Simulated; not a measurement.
**C3H15NSi3: molecular dynamics**

The plan is to follow the molecule's vibrations and see whether its bonds hold. The start is relaxed first. Runs: 150 steps of 0.25 fs under a Langevin thermostat, set from 1500 K to 10 K by a schedule; 150 steps of 0.5 fs under a Langevin thermostat at 1000 K. SMILES of the start: CN(C)[Si](C)([SiH3])[SiH3].

Program: an electronic-structure code. Level of theory: RKS B3LYP/STO-3G. These are calculated values, not measurements.

**1. The starting structure**

Bond lengths (14 of 21 bonds, heavy atoms first): Si1–N2 1.820 Å, N2–C3 1.470 Å, N2–C7 1.470 Å, Si1–Si11 2.220 Å, Si1–C15 1.869 Å, Si1–Si19 2.218 Å, C3–H4 1.110 Å, C3–H5 1.110 Å, C3–H6 1.110 Å, C7–H8 1.110 Å, C7–H9 1.110 Å, C7–H10 1.110 Å, Si11–H12 1.460 Å, Si11–H13 1.460 Å. Angles (14 of 39 angles, heavy atoms first): Si1–N2–C3 120.0°, Si1–N2–C7 120.0°, C3–N2–C7 120.0°, N2–Si1–Si11 109.5°, N2–Si1–C15 109.5°, N2–Si1–Si19 109.5°, Si11–Si1–C15 109.5°, Si11–Si1–Si19 109.5°, C15–Si1–Si19 109.5°, N2–C3–H4 109.5°, N2–C3–H5 109.5°, N2–C3–H6 109.5°, N2–C7–H8 109.5°, N2–C7–H9 109.5°.

The coordinates stand in the first input below.

**2. Preparing the start**

Input file input.yaml:

```yaml
crystal:
  periodic: [false, false, false]
  atoms:
    - { symbol: Si, position_ang: [0.0, 0.0, 0.0] }
    - { symbol: "N", position_ang: [0.0, 0.0, 1.82] }
    - { symbol: C, position_ang: [-1.2162, -0.3762, 2.555] }
    - { symbol: H, position_ang: [-1.8642, -0.9999, 1.9045] }
    - { symbol: H, position_ang: [-0.9378, -0.9533, 3.4614] }
    - { symbol: H, position_ang: [-1.7663, 0.5401, 2.8549] }
    - { symbol: C, position_ang: [1.2162, 0.3762, 2.555] }
    - { symbol: H, position_ang: [1.4641, -0.4163, 3.2916] }
    - { symbol: H, position_ang: [2.0585, 0.4943, 1.8418] }
    - { symbol: H, position_ang: [1.0457, 1.3351, 3.0874] }
    - { symbol: Si, position_ang: [2.0935, 0.0, -0.7393] }
    - { symbol: H, position_ang: [2.5508, -1.3762, -0.9079] }
    - { symbol: H, position_ang: [2.1573, 0.6939, -2.0222] }
    - { symbol: H, position_ang: [2.951, 0.6823, 0.2255] }
    - { symbol: C, position_ang: [-0.8808, 1.5259, -0.6227] }
    - { symbol: H, position_ang: [-1.9334, 1.2723, -0.8671] }
    - { symbol: H, position_ang: [-0.8624, 2.3106, 0.1622] }
    - { symbol: H, position_ang: [-0.3704, 1.9025, -1.5336] }
    - { symbol: Si, position_ang: [-1.0456, -1.8115, -0.7393] }
    - { symbol: H, position_ang: [-1.7029, -2.4846, 0.3772] }
    - { symbol: H, position_ang: [-2.0454, -1.4265, -1.7311] }
    - { symbol: H, position_ang: [-0.0777, -2.7173, -1.3511] }
basis:
  gaussian: { orbitals: STO-3G }
hamiltonian:
  xc: b3lyp
relax:
  f_tol: 0.02
  max_steps: 40
output:
  orbitals: {}
```

On the command line:

```sh
> dft run input.yaml --threads 1 --pin off --max-ram 2048MiB --backend cpu --events-out ev --progress --plain --runs-dir out
```

The log of the run, cut to the lines that bear on the results:

```text
Warning: RAYON_NUM_THREADS=1 ignored (pool sized by the plan → 1); use --threads N
[...]
Functional definition: B3LYP
[...]
866 factors; integrals over basis functions are off by at most 1.2e-5 eV
[...]
mean field -28147.90622665 eV, -1034.4164744932 hartree, gradient 4.5e-5 eV, S^2 0.000000; 0 other end points of the search recorded, 0 dependent functions left out
[...]
reference -28147.90649054 eV, -1034.4164841910 hartree; 41, 41 occupied and 21, 21 virtual orbitals, 866 factors
relax step   1: F+E_penalty+E_count = -28147.90622665 eV  Δ(F+E_penalty+E_count) = +0.000e0 eV  max|allowed force component| = 3.075e0 eV/Å  Δτ_max = 0.0000 Å  (21 SCF iters, accepted)
[...]
relax step   6: F+E_penalty+E_count = -28148.47440991 eV  Δ(F+E_penalty+E_count) = -5.330e-2 eV  max|allowed force component| = 2.187e-1 eV/Å  Δτ_max = 0.1959 Å  (22 SCF iters, accepted)
[...]
relax step  11: F+E_penalty+E_count = -28148.50475756 eV  Δ(F+E_penalty+E_count) = -3.049e-3 eV  max|allowed force component| = 4.740e-2 eV/Å  Δτ_max = 0.0979 Å  (24 SCF iters, accepted)
[...]
relax step  16: F+E_penalty+E_count = -28148.51181369 eV  Δ(F+E_penalty+E_count) = -9.025e-4 eV  max|allowed force component| = 1.699e-1 eV/Å  Δτ_max = 0.1075 Å  (24 SCF iters, accepted)
[...]
relax step  19: F+E_penalty+E_count = -28148.51471606 eV  Δ(F+E_penalty+E_count) = +2.339e-3 eV  max|allowed force component| = 2.760e-1 eV/Å  Δτ_max = 0.1995 Å  (22 SCF iters, rejected (line search))
relax step  20: F+E_penalty+E_count = -28148.51474922 eV  Δ(F+E_penalty+E_count) = +2.305e-3 eV  max|allowed force component| = 2.848e-1 eV/Å  Δτ_max = 0.0823 Å  (24 SCF iters, rejected (line search))
```

**3. The log goes on: start relaxed**

The log, continued:

```text
relax step  21: F+E_penalty+E_count = -28148.51801590 eV  Δ(F+E_penalty+E_count) = -9.613e-4 eV  max|allowed force component| = 1.170e-2 eV/Å  Δτ_max = 0.0401 Å  (25 SCF iters, accepted)
relax step  22: F+E_penalty+E_count = -28148.51950395 eV  Δ(F+E_penalty+E_count) = -1.488e-3 eV  max|allowed force component| = 8.405e-2 eV/Å  Δτ_max = 0.0975 Å  (24 SCF iters, accepted)
relax step  23: F+E_penalty+E_count = -28148.52032440 eV  Δ(F+E_penalty+E_count) = -8.204e-4 eV  max|allowed force component| = 1.237e-1 eV/Å  Δτ_max = 0.0790 Å  (24 SCF iters, accepted)
relax step  24: F+E_penalty+E_count = -28148.52133158 eV  Δ(F+E_penalty+E_count) = -1.007e-3 eV  max|allowed force component| = 1.075e-1 eV/Å  Δτ_max = 0.0457 Å  (25 SCF iters, accepted)
relax step  25: F+E_penalty+E_count = -28148.52293401 eV  Δ(F+E_penalty+E_count) = -1.602e-3 eV  max|allowed force component| = 4.119e-2 eV/Å  Δτ_max = 0.0584 Å  (24 SCF iters, accepted)
relax step  26: F+E_penalty+E_count = -28148.52377574 eV  Δ(F+E_penalty+E_count) = -8.417e-4 eV  max|allowed force component| = 5.556e-2 eV/Å  Δτ_max = 0.1000 Å  (24 SCF iters, accepted)
relax step  27: F+E_penalty+E_count = -28148.52406562 eV  Δ(F+E_penalty+E_count) = -2.899e-4 eV  max|allowed force component| = 1.088e-1 eV/Å  Δτ_max = 0.0749 Å  (24 SCF iters, accepted)
relax step  28: F+E_penalty+E_count = -28148.52468410 eV  Δ(F+E_penalty+E_count) = -6.185e-4 eV  max|allowed force component| = 4.625e-2 eV/Å  Δτ_max = 0.0117 Å  (19 SCF iters, accepted)
[...]
these checks for a lower state are left out or cut short: starts, cluster_reference, orbital_swaps, neighbouring_geometries, increment
868 factors; integrals over basis functions are off by at most 3.3e-5 eV
mean field -28148.52502723 eV, -1034.4392149953 hartree, gradient 9.8e-6 eV, S^2 0.000000; 0 other end points of the search recorded, 0 dependent functions left out
the calculation of the forces begins
reference -28148.52529364 eV, -1034.4392247856 hartree; 41, 41 occupied and 21, 21 virtual orbitals, 868 factors
relax step  29: F+E_penalty+E_count = -28148.52502723 eV  Δ(F+E_penalty+E_count) = -3.431e-4 eV  max|allowed force component| = 4.618e-3 eV/Å  Δτ_max = 0.0206 Å  (19 SCF iters, accepted)
these checks for a lower state are left out or cut short: starts, cluster_reference, orbital_swaps, neighbouring_geometries, increment
868 factors; integrals over basis functions are off by at most 3.0e-5 eV
mean field -28148.52532787 eV, -1034.4392260434 hartree, gradient 1.6e-5 eV, S^2 0.000000; 0 other end points of the search recorded, 0 dependent functions left out
the calculation of the forces begins
reference -28148.52559447 eV, -1034.4392358407 hartree; 41, 41 occupied and 21, 21 virtual orbitals, 868 factors
relax step  30: F+E_penalty+E_count = -28148.52532787 eV  Δ(F+E_penalty+E_count) = -3.006e-4 eV  max|allowed force component| = 1.583e-2 eV/Å  Δτ_max = 0.0524 Å  (24 SCF iters, accepted)
these checks for a lower state are left out or cut short: starts, cluster_reference, orbital_swaps, neighbouring_geometries, increment
868 factors; integrals over basis functions are off by at most 2.9e-5 eV
mean field -28148.52418784 eV, -1034.4391841481 hartree, gradient 1.6e-5 eV, S^2 0.000000; 0 other end points of the search recorded, 0 dependent functions left out
the calculation of the forces begins
reference -28148.52445584 eV, -1034.4391939970 hartree; 41, 41 occupied and 21, 21 virtual orbitals, 868 factors
relax step  31: F+E_penalty+E_count = -28148.52418784 eV  Δ(F+E_penalty+E_count) = +1.140e-3 eV  max|allowed force component| = 1.427e-1 eV/Å  Δτ_max = 0.1334 Å  (24 SCF iters, rejected (line search))
these checks for a lower state are left out or cut short: starts, cluster_reference, orbital_swaps, neighbouring_geometries, increment
868 factors; integrals over basis functions are off by at most 2.6e-5 eV
mean field evaluation 224: about -28148.5256 eV, gradient 1.2e-4 eV
mean field -28148.52557023 eV, -1034.4392349502 hartree, gradient 1.6e-5 eV, S^2 0.000000; 0 other end points of the search recorded, 0 dependent functions left out
the calculation of the forces begins
reference -28148.52583732 eV, -1034.4392447654 hartree; 41, 41 occupied and 21, 21 virtual orbitals, 868 factors
relax step  32: F+E_penalty+E_count = -28148.52557023 eV  Δ(F+E_penalty+E_count) = -2.424e-4 eV  max|allowed force component| = 2.786e-2 eV/Å  Δτ_max = 0.0626 Å  (24 SCF iters, accepted)
these checks for a lower state are left out or cut short: starts, cluster_reference, orbital_swaps, neighbouring_geometries, increment
868 factors; integrals over basis functions are off by at most 2.5e-5 eV
mean field -28148.52562850 eV, -1034.4392370916 hartree, gradient 1.6e-5 eV, S^2 0.000000; 0 other end points of the search recorded, 0 dependent functions left out
the calculation of the forces begins
reference -28148.52589583 eV, -1034.4392469157 hartree; 41, 41 occupied and 21, 21 virtual orbitals, 868 factors
relax step  33: F+E_penalty+E_count = -28148.52562850 eV  Δ(F+E_penalty+E_count) = -5.827e-5 eV  max|allowed force component| = 1.497e-2 eV/Å  Δτ_max = 0.0255 Å  (25 SCF iters, accepted)
868 factors; integrals over basis functions are off by at most 2.5e-5 eV
mean field -28148.52562850 eV, -1034.4392370916 hartree, gradient 1.6e-5 eV, S^2 0.000000; 1 other end points of the search recorded, 0 dependent functions left out
the calculation of the forces begins
reference -28148.52589583 eV, -1034.4392469157 hartree; 41, 41 occupied and 21, 21 virtual orbitals, 868 factors
Total energy: -28148.52589583 eV, -1034.4392469157 hartree
Atom 0 at     0.061014    -0.093580     0.024713 Å, force     0.002136     0.001214     0.004998 eV/Å
Atom 1 at     0.231713    -0.462801     1.777094 Å, force    -0.001811    -0.006351    -0.003514 eV/Å
Atom 2 at    -1.057524    -0.664994     2.519986 Å, force    -0.013819     0.002305     0.002383 eV/Å
Atom 3 at    -1.674242    -1.418083     1.998200 Å, force     0.006119     0.006793     0.002916 eV/Å
Atom 4 at    -0.841454    -1.045057     3.536032 Å, force    -0.000340     0.000386    -0.001446 eV/Å
Atom 5 at    -1.669353     0.258035     2.634595 Å, force     0.008313    -0.009031    -0.000552 eV/Å
Atom 6 at     1.103063     0.483489     2.551567 Å, force     0.010023     0.010208     0.006922 eV/Å
Atom 7 at     1.279613     0.076613     3.565037 Å, force    -0.003408     0.001860    -0.005500 eV/Å
Atom 8 at     2.081668     0.584422     2.049703 Å, force    -0.008081    -0.001568     0.003264 eV/Å
Atom 9 at     0.674828     1.503639     2.674096 Å, force     0.001764    -0.005524    -0.001175 eV/Å
Atom 10 at     2.147865     0.028627    -0.865205 Å, force    -0.006083     0.000533    -0.004035 eV/Å
Atom 11 at     2.965882    -1.095094    -0.471123 Å, force    -0.000540    -0.001899     0.001030 eV/Å
Atom 12 at     2.069676     0.025120    -2.308401 Å, force     0.003433     0.000886    -0.003423 eV/Å
Atom 13 at     2.837264     1.237666    -0.475286 Å, force     0.000761     0.001443     0.001106 eV/Å
Atom 14 at    -0.823384     1.562419    -0.255287 Å, force     0.003001     0.000867    -0.001318 eV/Å
Atom 15 at    -1.834702     1.559653     0.171516 Å, force    -0.001421    -0.000225     0.000714 eV/Å
Atom 16 at    -0.274421     2.397148     0.199533 Å, force    -0.000409     0.001333    -0.000202 eV/Å
Atom 17 at    -0.919717     1.777809    -1.327740 Å, force    -0.000200    -0.000119    -0.000141 eV/Å
Atom 18 at    -1.171038    -1.751898    -0.920284 Å, force    -0.000016    -0.010432    -0.004962 eV/Å
Atom 19 at    -2.561989    -1.689439    -0.530219 Å, force     0.012863    -0.002004    -0.005476 eV/Å
Atom 20 at    -1.122656    -1.642673    -2.361362 Å, force    -0.003116    -0.004461     0.014974 eV/Å
Atom 21 at    -0.668105    -3.059620    -0.564965 Å, force    -0.009169     0.013787    -0.006563 eV/Å
Dipole moment:    -0.091088     0.169713    -0.001666 e Å
```

Wall time 4.6 min (1 thread of Arm Neoverse V1, shared host); peak memory 0.18 GiB.

Step by step, one in 2:

```tsv
step	energy from step 1 (eV)	largest force component (eV/Å)
1	0.0000	3.0754
3	-0.4398	0.1912
5	-0.5149	0.4975
7	-0.5760	0.1993
9	-0.5955	0.0650
11	-0.5985	0.0474
13x	-0.5999	0.1965
15	-0.6047	0.0825
17	-0.6077	0.1061
19x	-0.6085	0.2760
21	-0.6118	0.0117
23	-0.6141	0.1237
25	-0.6167	0.0412
27	-0.6178	0.1088
29	-0.6188	0.0046
31x	-0.6180	0.1427
33	-0.6194	0.0150
```

Step 1 is the start. 5 steps were tried and not accepted (10, 13, 19, 20, 31; marked x where the table lists them).

After: Bond lengths (14 of 21 bonds, heavy atoms first): Si1–N2 1.799 Å, N2–C3 1.502 Å, N2–C7 1.502 Å, Si1–Si11 2.272 Å, Si1–C15 1.898 Å, Si1–Si19 2.272 Å, C3–H4 1.104 Å, C3–H5 1.106 Å, C3–H6 1.113 Å, C7–H8 1.106 Å, C7–H9 1.104 Å, C7–H10 1.113 Å, Si11–H12 1.445 Å, Si11–H13 1.445 Å. Angles (14 of 39 angles, heavy atoms first): Si1–N2–C3 115.3°, Si1–N2–C7 115.4°, C3–N2–C7 109.1°, N2–Si1–Si11 107.8°, N2–Si1–C15 111.5°, N2–Si1–Si19 107.9°, Si11–Si1–C15 108.9°, Si11–Si1–Si19 112.0°, C15–Si1–Si19 108.8°, N2–C3–H4 109.7°, N2–C3–H5 109.5°, N2–C3–H6 114.3°, N2–C7–H8 109.5°, N2–C7–H9 109.7°.

**4. Run 1**

150 steps of 0.25 fs under a Langevin thermostat, set from 1500 K to 10 K by a schedule, from the relaxed start.

Input file input.yaml:

```yaml
crystal:
  periodic: [false, false, false]
  atoms:
    - { symbol: Si, position_ang: [0.061014, -0.09358, 0.024713] }
    - { symbol: "N", position_ang: [0.231713, -0.462801, 1.777094] }
    - { symbol: C, position_ang: [-1.057524, -0.664994, 2.519986] }
    - { symbol: H, position_ang: [-1.674242, -1.418083, 1.9982] }
    - { symbol: H, position_ang: [-0.841454, -1.045057, 3.536032] }
    - { symbol: H, position_ang: [-1.669353, 0.258035, 2.634595] }
    - { symbol: C, position_ang: [1.103063, 0.483489, 2.551567] }
    - { symbol: H, position_ang: [1.279613, 0.076613, 3.565037] }
    - { symbol: H, position_ang: [2.081668, 0.584422, 2.049703] }
    - { symbol: H, position_ang: [0.674828, 1.503639, 2.674096] }
    - { symbol: Si, position_ang: [2.147865, 0.028627, -0.865205] }
    - { symbol: H, position_ang: [2.965882, -1.095094, -0.471123] }
    - { symbol: H, position_ang: [2.069676, 0.02512, -2.308401] }
    - { symbol: H, position_ang: [2.837264, 1.237666, -0.475286] }
    - { symbol: C, position_ang: [-0.823384, 1.562419, -0.255287] }
    - { symbol: H, position_ang: [-1.834702, 1.559653, 0.171516] }
    - { symbol: H, position_ang: [-0.274421, 2.397148, 0.199533] }
    - { symbol: H, position_ang: [-0.919717, 1.777809, -1.32774] }
    - { symbol: Si, position_ang: [-1.171038, -1.751898, -0.920284] }
    - { symbol: H, position_ang: [-2.561989, -1.689439, -0.530219] }
    - { symbol: H, position_ang: [-1.122656, -1.642673, -2.361362] }
    - { symbol: H, position_ang: [-0.668105, -3.05962, -0.564965] }
basis:
  gaussian: { orbitals: STO-3G }
hamiltonian:
  xc: b3lyp
md:
  timestep: 0.25
  n_steps: 150
  ensemble: nvt_langevin
  temperature: 1500.0
  initial_velocities: maxwell_boltzmann
  seed: 41564
  friction: 0.02
  temperature_schedule:
    - { n_steps: 37, end_temperature: 1500.0 }
    - { n_steps: 113, end_temperature: 10.0 }
```

On the command line:

```sh
> dft run input.yaml --threads 1 --pin off --max-ram 2048MiB --backend cpu --events-out ev --progress --plain --runs-dir out
```

The log of the run, cut to the lines that bear on the results:

```text
Warning: RAYON_NUM_THREADS=1 ignored (pool sized by the plan → 1); use --threads N
[...]
[... 1 set-up line as earlier in the session ...]
[...]
870 factors; integrals over basis functions are off by at most 1.6e-5 eV
[...]
mean field -28148.52560158 eV, -1034.4392361021 hartree, gradient 3.4e-5 eV, S^2 0.000000; 0 other end points of the search recorded, 0 dependent functions left out
[...]
reference -28148.52586594 eV, -1034.4392458173 hartree; 41, 41 occupied and 21, 21 virtual orbitals, 870 factors
md step     0: t =     0.00 fs  T =  1431.8 K (target 1500.0 K)  F+E_penalty+E_count = -28148.52560158 eV  E_kin = 4.071690 eV  (21 SCF iters)
[...]
md step    18: t =     4.50 fs  T =   813.8 K (target 1500.0 K)  F+E_penalty+E_count = -28146.51755750 eV  E_kin = 2.314084 eV  (26 SCF iters)
[...]
md step    36: t =     9.00 fs  T =   938.8 K (target 1500.0 K)  F+E_penalty+E_count = -28146.40562996 eV  E_kin = 2.669797 eV  (25 SCF iters)
[...]
md step    54: t =    13.50 fs  T =  1026.3 K (target 1282.4 K)  F+E_penalty+E_count = -28145.75673501 eV  E_kin = 2.918501 eV  (26 SCF iters)
[...]
md step    70: t =    17.50 fs  T =  1260.8 K (target 1071.5 K)  F+E_penalty+E_count = -28146.19913436 eV  E_kin = 3.585374 eV  (26 SCF iters)
md step    71: t =    17.75 fs  T =  1275.8 K (target 1058.3 K)  F+E_penalty+E_count = -28146.32937054 eV  E_kin = 3.628006 eV  (26 SCF iters)
```

**5. More of the same log: dynamics from the start**

Output, continued, cut to the lines that bear on the results:

```text
md step    72: t =    18.00 fs  T =  1351.0 K (target 1045.1 K)  F+E_penalty+E_count = -28146.45643290 eV  E_kin = 3.841759 eV  (26 SCF iters)
[...]
md step    91: t =    22.75 fs  T =   954.9 K (target 794.6 K)  F+E_penalty+E_count = -28145.30735737 eV  E_kin = 2.715401 eV  (26 SCF iters)
[...]
md step   110: t =    27.50 fs  T =   786.7 K (target 544.0 K)  F+E_penalty+E_count = -28145.32874287 eV  E_kin = 2.237068 eV  (26 SCF iters)
[...]
md step   129: t =    32.25 fs  T =   996.4 K (target 293.5 K)  F+E_penalty+E_count = -28146.28723720 eV  E_kin = 2.833505 eV  (26 SCF iters)
[...]
md step   148: t =    37.00 fs  T =   679.1 K (target 43.0 K)  F+E_penalty+E_count = -28145.58781624 eV  E_kin = 1.931257 eV  (26 SCF iters)
[...]
md step   149: t =    37.25 fs  T =   691.5 K (target 29.8 K)  F+E_penalty+E_count = -28145.64472872 eV  E_kin = 1.966294 eV  (26 SCF iters)
[...]
Atom 12 at     2.015312    -0.134988    -2.372303 Å, force     0.542622     0.044276     0.293808 eV/Å
Atom 13 at     2.668437     1.440786    -0.724092 Å, force     0.042748     0.280444    -0.028413 eV/Å
Atom 14 at    -0.981334     1.242227    -0.051493 Å, force    -3.170515    -3.104883     1.509740 eV/Å
Atom 15 at    -2.156124     0.972031     0.018384 Å, force     3.285697     0.820219     0.732731 eV/Å
Atom 16 at    -0.578402     1.862622     0.745496 Å, force    -0.691813     0.569436     0.191857 eV/Å
Atom 17 at    -0.958606     1.719647    -0.961238 Å, force     0.624754     1.966662    -2.891676 eV/Å
Atom 18 at    -1.077549    -1.857415    -1.036713 Å, force    -0.572105    -1.237657    -1.835406 eV/Å
Atom 19 at    -1.967414    -2.550776    -0.145110 Å, force    -0.470675     0.156652    -0.071688 eV/Å
Atom 20 at    -1.652673    -1.068549    -2.105551 Å, force    -0.877450     0.009414     0.395628 eV/Å
Atom 21 at    -0.501658    -2.857032    -1.905081 Å, force     0.648950    -0.223330     0.548651 eV/Å
Dipole moment:    -0.041334     0.156543    -0.133458 e Å
```

It took 21 min on 1 thread of Arm Neoverse V1, shared host; peak memory 0.18 GiB.

**6. Frames and traces**

One step in 8; energies are changes from step 0:

```tsv
time (fs)	T (K)	potential energy change (meV/atom)
0.0	1432	0.0
2.0	1002	57.4
4.0	788	90.8
6.0	680	105.3
8.0	651	120.2
10.0	1095	79.9
12.0	982	106.8
14.0	1105	127.9
16.0	1124	124.8
18.0	1351	94.1
20.0	1455	71.5
22.0	1025	128.7
24.0	866	145.8
26.0	771	145.0
28.0	860	134.2
30.0	1276	76.2
32.0	1029	96.4
34.0	815	120.5
36.0	710	133.6
37.5	714	127.3
```

time (fs), T (K) and a bar:
```
      0.0       1432 ############################
      1.8       1132 ##################
      3.2        776 ######
      5.0        773 ######
      6.5        594 
      8.2        707 ####
      9.8       1088 ################
     11.5       1046 ###############
     13.0        998 #############
     14.8       1035 ###############
     16.2       1128 ##################
     18.0       1351 #########################
     19.5       1497 ##############################
     21.2       1274 #######################
     22.8        955 ############
     24.5        903 ##########
     26.0        771 ######
     27.8        810 #######
     29.2       1193 ####################
     31.0       1269 ######################
     32.5        933 ###########
     34.2        796 #######
     35.8        729 ####
     37.5        714 ####
```

(Continued in part 2 of 2.)
